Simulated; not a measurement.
# TiS2Br2 (element-swapped structure): how the settings move a single-point run, part 2 of 2

Aim: see which settings change the result for TiS2Br2 (element-swapped structure), by how much, and at what cost.

Reference level DFT r2SCAN, plane waves, PAW, scalar-relativistic, no spin polarisation. Earlier steps stand in the parts before.

## Step 6: Variant: hubbard.sites [{species: Ti, l: d, u_eff: 8.0}], hubbard.double_counting amf

The input, input.yaml:

```yaml
crystal:
  lattice:
    - [4.45207915, 4.45207915, 0.0]
    - [4.45207915, -4.45207915, 0.0]
    - [0.0, 0.0, -4.30107275]
  atoms:
    - { symbol: Ti, position: [0.0, 0.0, 0.0] }
    - { symbol: S, position: [0.25, 0.75, 0.0] }
    - { symbol: S, position: [0.75, 0.25, 0.0] }
    - { symbol: Br, position: [0.233, 0.233, 0.5] }
    - { symbol: Br, position: [0.767, 0.767, 0.5] }
  symmetry: { tolerance: 0.0003 }
kpoints:
  mp_grid: { grid: [3, 3, 4], shift: [0, 0, 0] }
magnetization:
  spin_polarized: false
scf:
  occupations: { method: fermi_dirac }
hamiltonian:
  pseudopotentials: { kind: paw }
  xc: r2scan
  hubbard: { sites: [{ species: Ti, l: d, u_eff: 8.0 }], double_counting: amf }
basis:
  ecutwfc: 500
output:
  forces: true
  stress: true
  eigenvalues: true
```

Launch:

```sh
$ dft run input.yaml --threads 1 --pin off --max-ram 2560MiB --backend cpu --events-out ev --progress --plain --runs-dir out
```

Output:

```text
Warning: RAYON_NUM_THREADS=1 ignored (pool sized by the plan → 1); use --threads N
Ti: projections on atomic orbitals take those of the free atom [Ne] 3s2 3p6 3d2 4s2, of charge +0.00 (hamiltonian.pseudopotentials.projection_atoms); the dataset's partial waves leave at most 4.1e-7 of an orbital's norm unspanned inside its sphere
S: projections on atomic orbitals take those of the free atom [Ne] 3s2 3p4, of charge +0.00 (hamiltonian.pseudopotentials.projection_atoms); the dataset's partial waves leave at most 1.6e-7 of an orbital's norm unspanned inside its sphere
Br: projections on atomic orbitals take those of the free atom [Ar 3d10] 4s2 4p5, of charge +0.00 (hamiltonian.pseudopotentials.projection_atoms); the dataset's partial waves leave at most 2.8e-6 of an orbital's norm unspanned inside its sphere
Engine: dft, aarch64-unknown-linux-gnu
Pseudopotentials: kind: paw
Pseudopotential: Ti, paw, valence charge 12, recommended cutoff 500 eV (meta_gga), Ti.paw
Pseudopotential: S, paw, valence charge 6, recommended cutoff 500 eV (meta_gga), S.paw
Pseudopotential: Br, paw, valence charge 7, recommended cutoff 500 eV (meta_gga), Br.paw
Functional definition: r2SCAN
  parameter k0 = 0.174
  parameter k1 = 0.065
  parameter a1 = 4.9479
  exchange = r2scan_x(k0 = k0, k1 = k1, a1 = a1)
  correlation = r2scan_c
Crystal: 5 atoms, lattice volume = 170.503 Å³
Basis set: ecut = 500 eV, 4315 PW (Γ), exchange–correlation on 192×192×128 points (64 copies of the dense FFT grid, shifted against one another)
Bands: 24, of which v1, the nominal top of the filled ones, is band 19 counted from 1 (18 counted from 0)
Symmetry: 8 space group operations
Space group: Cmmm (ITA 65), of the structure as read, at distance tolerance 1.7e-3 Å
k-points: 12 of 36
Non-local potential: Ti, projectors of the file, l = 0: 3, l = 1: 2, l = 2: 3, l = 3: 1
Non-local potential: S, projectors of the file, l = 0: 2, l = 1: 2, l = 2: 2
Non-local potential: Br, projectors of the file, l = 0: 2, l = 1: 2, l = 2: 2
PAW form: soft (Blöchl's): semilocal exchange-correlation on the pseudo side does not see the compensation charge
PAW frozen core: Ti, regenerated for the run's functional (the file was generated under x = pbe(κ = 0.804, μ = 0.2195149727645171), c = pbe(β = 0.06672455060314922))
PAW frozen core: S, regenerated for the run's functional (the file was generated under x = pbe(κ = 0.804, μ = 0.2195149727645171), c = pbe(β = 0.06672455060314922))
PAW frozen core: Br, regenerated for the run's functional (the file was generated under x = pbe(κ = 0.804, μ = 0.2195149727645171), c = pbe(β = 0.06672455060314922))
PAW one-centre angular grid: Ti, 590 points (default); XC on 160 Gauss nodes
PAW one-centre angular grid: S, 302 points (default); XC on 160 Gauss nodes
PAW one-centre angular grid: Br, 302 points (default); XC on 160 Gauss nodes
Initial density: superposition of atomic densities (chi_scale 0.1, normalization cell, long waves of neutral atoms under a Hubbard term (reshape's long-wave potential 0.07 eV rms, cloud 2.80 Å wide))
Initial wavefunctions: pseudopotential atomic-orbital guess
Functional: x = r2scan, c = r2scan; τ floored in thin density (d = 2e-4 eV/Å³)
SCF iter   1: F=—  HF=-9907.877433 eV  |F-HF|=—  |Δ(HF+E_count)|=         —  Δρ=1.67e-1  dr2=1.15e2  dr2_τ=2.22e0  ethr=3.10e-3  ⟨swp⟩=6.6  Hψ=1435  notcnv=0
preconditioner: auto → LDOS  [metal: Δε(μ)=0.036 eV  Ē_g=5.302 eV  σ=0.100 eV  W_gap=0.09  n_scr=30 (ndim 8)  ℏωp=15.6 eV  f_vac=0.021  D(μ)=8.72/eV (n_scr^D=72)  β→1.0]
SCF iter   2: F=—  HF=-9901.994636 eV  |F-HF|=—  |Δ(HF+E_count)|=    5.88e0  Δρ=1.36e-1  dr2=2.96e1  dr2_τ=7.18e0  ethr=3.10e-3  ⟨swp⟩=6.4  Hψ=890  notcnv=0
SCF iter   3: F=—  HF=-9906.593912 eV  |F-HF|=—  |Δ(HF+E_count)|=    4.60e0  Δρ=9.23e-2  dr2=2.20e1  dr2_τ=6.23e-1  ethr=3.10e-3  ⟨swp⟩=3.9  Hψ=756  notcnv=0  defer=1
SCF iter   4: F=—  HF=-9903.796686 eV  |F-HF|=—  |Δ(HF+E_count)|=    2.80e0  Δρ=3.89e-2  dr2=4.51e0  dr2_τ=6.35e-2  ethr=3.10e-3  ⟨swp⟩=4.8  Hψ=798  notcnv=0  defer=1
SCF iter   5: F=—  HF=-9912.166637 eV  |F-HF|=—  |Δ(HF+E_count)|=    8.37e0  Δρ=2.11e-1  dr2=1.48e2  dr2_τ=3.50e0  ethr=3.10e-3  ⟨swp⟩=7.0  Hψ=2674  notcnv=0  recentre
automatic band count: the SCF goes on with 29 bands, as 24 were too few: the levels above may hold too much charge
SCF iter   6: F=—  HF=-9906.796826 eV  |F-HF|=—  |Δ(HF+E_count)|=    5.37e0  Δρ=7.91e-2  dr2=1.87e1  dr2_τ=4.99e-1  ethr=3.10e-3  ⟨swp⟩=5.4  Hψ=1043  notcnv=0  defer=1
SCF iter   7: F=—  HF=-9903.430130 eV  |F-HF|=—  |Δ(HF+E_count)|=    3.37e0  Δρ=2.57e-2  dr2=1.44e0  dr2_τ=4.17e-2  ethr=3.10e-3  ⟨swp⟩=3.6  Hψ=808  notcnv=0  defer=50
SCF iter   8: F=—  HF=-9903.692038 eV  |F-HF|=—  |Δ(HF+E_count)|=   2.62e-1  Δρ=2.98e-2  dr2=3.11e0  dr2_τ=6.94e-2  ethr=3.10e-3  ⟨swp⟩=3.6  Hψ=697  notcnv=0  defer=49
SCF iter   9: F=—  HF=-9903.463831 eV  |F-HF|=—  |Δ(HF+E_count)|=   2.28e-1  Δρ=9.29e-3  dr2=2.77e-1  dr2_τ=1.89e-3  ethr=3.10e-3  ⟨swp⟩=3.0  Hψ=525  notcnv=0  defer=21
SCF iter  10: F=—  HF=-9903.559964 eV  |F-HF|=—  |Δ(HF+E_count)|=   9.61e-2  Δρ=1.62e-2  dr2=8.90e-1  dr2_τ=1.58e-2  ethr=7.30e-4  ⟨swp⟩=2.7  Hψ=460  notcnv=0  defer=15  recentre
SCF iter  11: F=—  HF=-9903.490581 eV  |F-HF|=—  |Δ(HF+E_count)|=   6.94e-2  Δρ=7.80e-3  dr2=2.00e-1  dr2_τ=3.69e-3  ethr=7.30e-4  ⟨swp⟩=2.1  Hψ=420  notcnv=0  defer=15
SCF iter  12: F=—  HF=-9903.473869 eV  |F-HF|=—  |Δ(HF+E_count)|=   1.67e-2  Δρ=2.45e-3  dr2=1.13e-2  dr2_τ=2.47e-4  ethr=5.26e-4  ⟨swp⟩=2.0  Hψ=425  notcnv=0  defer=16
SCF iter  13: F=—  HF=-9903.484750 eV  |F-HF|=—  |Δ(HF+E_count)|=   1.09e-2  Δρ=4.66e-3  dr2=7.24e-2  dr2_τ=1.64e-3  ethr=2.97e-5  ⟨swp⟩=2.0  Hψ=643  notcnv=0  defer=17
SCF iter  14: F=—  HF=-9903.478166 eV  |F-HF|=—  |Δ(HF+E_count)|=   6.58e-3  Δρ=1.48e-3  dr2=6.39e-3  dr2_τ=1.04e-4  ethr=2.97e-5  ⟨swp⟩=2.4  Hψ=605  notcnv=0  defer=17
SCF iter  15: F=—  HF=-9903.477609 eV  |F-HF|=—  |Δ(HF+E_count)|=   5.57e-4  Δρ=5.37e-4  dr2=3.64e-4  dr2_τ=1.03e-5  ethr=1.68e-5  ⟨swp⟩=1.6  Hψ=338  notcnv=0  defer=17
SCF iter  16: F=—  HF=-9903.477656 eV  |F-HF|=—  |Δ(HF+E_count)|=   4.67e-5  Δρ=2.63e-4  dr2=8.28e-5  dr2_τ=2.48e-6  ethr=9.59e-7  ⟨swp⟩=2.8  Hψ=513  notcnv=0  defer=17
SCF iter  17: F=—  HF=-9903.477677 eV  |F-HF|=—  |Δ(HF+E_count)|=   2.13e-5  Δρ=1.54e-4  dr2=3.94e-5  dr2_τ=1.27e-6  ethr=2.18e-7  ⟨swp⟩=2.2  Hψ=526  notcnv=0  defer=17
SCF iter  18: F=—  HF=-9903.477694 eV  |F-HF|=—  |Δ(HF+E_count)|=   1.73e-5  Δρ=8.23e-5  dr2=6.49e-6  dr2_τ=1.90e-7  ethr=1.04e-7  ⟨swp⟩=1.9  Hψ=432  notcnv=0  defer=17
SCF iter  19: F=—  HF=-9903.477704 eV  |F-HF|=—  |Δ(HF+E_count)|=   9.31e-6  Δρ=7.21e-5  dr2=5.19e-6  dr2_τ=8.26e-8  ethr=1.71e-8  ⟨swp⟩=2.3  Hψ=519  notcnv=0  defer=17
SCF iter  20: F=—  HF=-9903.477725 eV  |F-HF|=—  |Δ(HF+E_count)|=   2.09e-5  Δρ=6.20e-5  dr2=3.71e-6  dr2_τ=7.93e-8  ethr=1.37e-8  ⟨swp⟩=2.0  Hψ=548  notcnv=0  defer=17
SCF iter  21: F=—  HF=-9903.477738 eV  |F-HF|=—  |Δ(HF+E_count)|=   1.38e-5  Δρ=5.00e-5  dr2=2.86e-6  dr2_τ=5.20e-8  ethr=9.77e-9  ⟨swp⟩=2.0  Hψ=545  notcnv=0  defer=17
SCF iter  22: F=—  HF=-9903.477750 eV  |F-HF|=—  |Δ(HF+E_count)|=   1.17e-5  Δρ=4.15e-5  dr2=1.65e-6  dr2_τ=4.42e-8  ethr=7.53e-9  ⟨swp⟩=2.0  Hψ=554  notcnv=0  defer=17
SCF iter  23: F=—  HF=-9903.477761 eV  |F-HF|=—  |Δ(HF+E_count)|=   1.08e-5  Δρ=2.74e-5  dr2=9.34e-7  dr2_τ=3.05e-8  ethr=4.34e-9  ⟨swp⟩=3.5  Hψ=737  notcnv=0  defer=17
SCF iter  24: F=—  HF=-9903.477761 eV  |F-HF|=—  |Δ(HF+E_count)|=   1.88e-7  Δρ=1.35e-5  dr2=2.25e-7  dr2_τ=6.20e-9  ethr=2.46e-9  ⟨swp⟩=2.0  Hψ=522  notcnv=0  defer=17
SCF iter  25: F=—  HF=-9903.477761 eV  |F-HF|=—  |Δ(HF+E_count)|=   1.82e-8  Δρ=6.62e-6  dr2=1.12e-7  dr2_τ=3.02e-9  ethr=2.63e-10  ⟨swp⟩=11.2  Hψ=1606  notcnv=0
SCF iter  26: F=-9903.477761 eV  HF=-9903.477761 eV  |F-HF|=1.21e-9  |Δ(HF+E_count)|=   6.50e-9  Δρ=2.87e-6  dr2=8.55e-9  dr2_τ=3.03e-10  ethr=2.63e-10  ⟨swp⟩=4.0  Hψ=987  notcnv=0
SCF 1 converged in 26 iterations: F = -9903.477761 eV  dr2 = 8.55e-9
SCF converged after 26 iterations
Free energy (F): -9903.477761 eV
Harris-Foulkes:  -9903.477761 eV  (|F-HF|=1.21e-9)
Internal energy: -9903.220866 eV  (E = F + TS)
E sigma→0 (E₀):  -9903.349313 eV
Entropy (-TS):   -0.256895 eV (-51.379 meV/atom)
Fermi energy:    0.838636 eV
--- Per-component energies (eV) ---
  E_band       = -426.636588
  E_kinetic    = 736.535403
  E_local      = -2549.460811  (includes V_loc(G=0)·N_el)
  E_nonlocal   = 202.755490
  E_hartree    = 951.718779
  E_xc         = -767.687771
  E_vxc        = -538.168444  (∫ρ·V_xc dr)
  E_hubbard    = -1.022076  (on-site DFT+U / exact-exchange correction)
  E_vhub       = -2.044174  (the Hubbard potential's part of the band-sum identity)
  E_paw        = -6815.181718  (= ΣΔE_a)
  E_vpaw       = -210.122386  (= ΣTr[D̂ρ^β])
  E_aug_tail   = 0.000097  (compensation charges beyond the density's cutoff)
  E_vtau       = 30.432654  (kinetic-family band-sum trace: ∫τ·v_τ [+ j·A + Jᵃ·Aᵃ] dr)
  E_ewald      = -1660.088881
  E_core_change = -0.789378  (= ΣΔE_core)
  E_smearing   = -0.256895  (= −TS)
  E_closure    = -0.000000  (closes the sum)
  Σ components = -9903.477761   (vs F -9903.477761, Δ=0.00e0)
DFT+U double counting: amf (around mean field; hamiltonian.hubbard.double_counting)
--- Forces (eV/Å), atoms counted from 1 ---
  atom   1  Ti     0.00000000     0.00000000     0.00000000
  atom   2  S      0.00000000    -0.63057391     0.00000000
  atom   3  S      0.00000000     0.63057391     0.00000000
  atom   4  Br    -1.05651311     0.00000000     0.00000000
  atom   5  Br     1.05651311     0.00000000     0.00000000
  max |Σ_I F_I| component: 1.11e-16 eV/Å
--- Stress (GPa, compression-positive) ---
       -5.697886       0.000000       0.000000
        0.000000      -4.146690       0.000000
        0.000000       0.000000      -6.250320
  P = ⅓ Tr σ = -5.3650 GPa (-53.650 kbar)
--- Band table (eV; the first three rows and the last of 12) ---
  k-point 0: bands = ["-58.3513", "-33.7540", "-33.7331", "-33.0589", "-13.2094", "-13.0205", "-10.7740", "-10.2393", "-2.2777", "-1.8027", "-1.3612", "-0.8539", "-0.8349", "-0.6992", "-0.6600", "-0.1263", "0.7432", "1.0273", "1.0628", "1.1086", "3.1122", "3.5588", "3.8566", "4.0434", "4.2968", "7.3452", "7.5331", "8.5696", "8.8035"]
  k-point 1: bands = ["-58.3511", "-33.7560", "-33.7327", "-33.0587", "-13.1382", "-12.9880", "-10.7796", "-10.2000", "-2.0764", "-1.5536", "-1.4963", "-1.1209", "-1.0477", "-0.8034", "-0.7494", "-0.1440", "0.3081", "0.4858", "0.8458", "0.8853", "3.1272", "3.4734", "3.8309", "4.0110", "4.4204", "8.1484", "9.0407", "9.1043", "9.7204"]
  k-point 2: bands = ["-58.3507", "-33.7582", "-33.7323", "-33.0586", "-13.0635", "-12.9558", "-10.7881", "-10.1598", "-2.0159", "-1.5808", "-1.3488", "-1.3091", "-1.0693", "-0.8296", "-0.6507", "-0.4856", "-0.0200", "0.2844", "0.3550", "0.6658", "3.1433", "3.4283", "3.4631", "4.1192", "4.6498", "9.1862", "10.0693", "10.3672", "10.6444"]
  k-point 11: bands = ["-58.3508", "-33.7581", "-33.7323", "-33.0586", "-13.0327", "-12.9818", "-10.7300", "-10.2204", "-2.0851", "-1.8034", "-1.7804", "-1.5721", "-1.5259", "-0.6037", "-0.3873", "-0.0491", "0.2787", "0.5078", "0.8187", "0.8548", "3.2064", "3.2767", "3.9692", "4.1123", "4.7122", "8.0661", "8.8982", "9.1535", "9.5616"]
Occupation matrices written to <dir>
```

Run time: 62 s. Hardware: 1 thread of Arm Neoverse N1, shared host; peak memory 0.79 GiB.

Changing the Hubbard U moves the energy by -148.5 meV/atom, and the largest force goes from 1.27 to 1.06 eV/Å. The U term adds an energy of its own, so the shift says nothing about which run is better. Cost: 26 SCF cycles against 10, 62 s against 24 s.

## Step 7: All runs together

What follows sums up all 2 parts.

```csv
run,ending,energy change,pressure (GPa),gap (eV),force (eV/Å),cycles,time
reference,converged,0,-5.3,0.00,1.27,10,24 s
"1: mixing.algorithm anderson, mixing.beta 0.1, ecutrho_ratio 4",converged,0.0 meV/atom,-5.3,0.00,1.27,15,30 s
"2: chi_scale 0.3, ecutrho_ratio 4",converged,0.0 meV/atom,-5.3,0.00,1.27,15,33 s
3: ecutwfc 14.7 Ry,converged,+1.56 eV/atom,-5.9,0.00,1.34,11,7.8 s
"4: hubbard.sites [{species: Ti, l: d, u_eff: 8.0}], hubbard.double_counting amf",converged,-148.5 meV/atom (U changed: no physical gain or loss),-5.4,0.00,1.06,26,62 s
```

Times don't compare one to one where runs were asked for different outputs or read a saved state (see the inputs); cycles may leave out searches for a lower state.

Residual by cycle in the longest SCF loop of each run; runs are numbered as in the table. The quantity is the density residual dr2, in eV.

```csv
cycle,reference,run 1,run 2,run 3,run 4
1,0.718,0.718,758,4.31,115
3,0.219,0.14,34.7,2.72,22
6,6.8e-4,0.0155,5.19,0.0081,18.7
8,7.1e-6,5.3e-4,0.163,7.4e-4,3.11
10,5.9e-9,3.7e-5,0.00373,1.2e-7,0.89
12,-,3.4e-6,2.4e-4,-,0.0113
15,-,8.7e-8,4.5e-9,-,3.6e-4
17,-,-,-,-,3.9e-5
19,-,-,-,-,5.2e-6
21,-,-,-,-,2.9e-6
24,-,-,-,-,2.2e-7
26,-,-,-,-,8.6e-9
```

**Reading.** Of the converged runs whose energies compare with the reference's, «ecutwfc 14.7 Ry» moves the energy most (+1.56 eV/atom). Run 3 ran under the cutoff that the potentials recommend, as the log warns, so basis error is mixed into its values. A changed U is a change of model: its shifts are not errors of convergence. The reference leaves spin out although Ti can carry a moment, so its state need not be the lowest.

The reference is no final answer either: its mesh is coarse for a cell with so small a gap or none; the structure is made up and not relaxed.
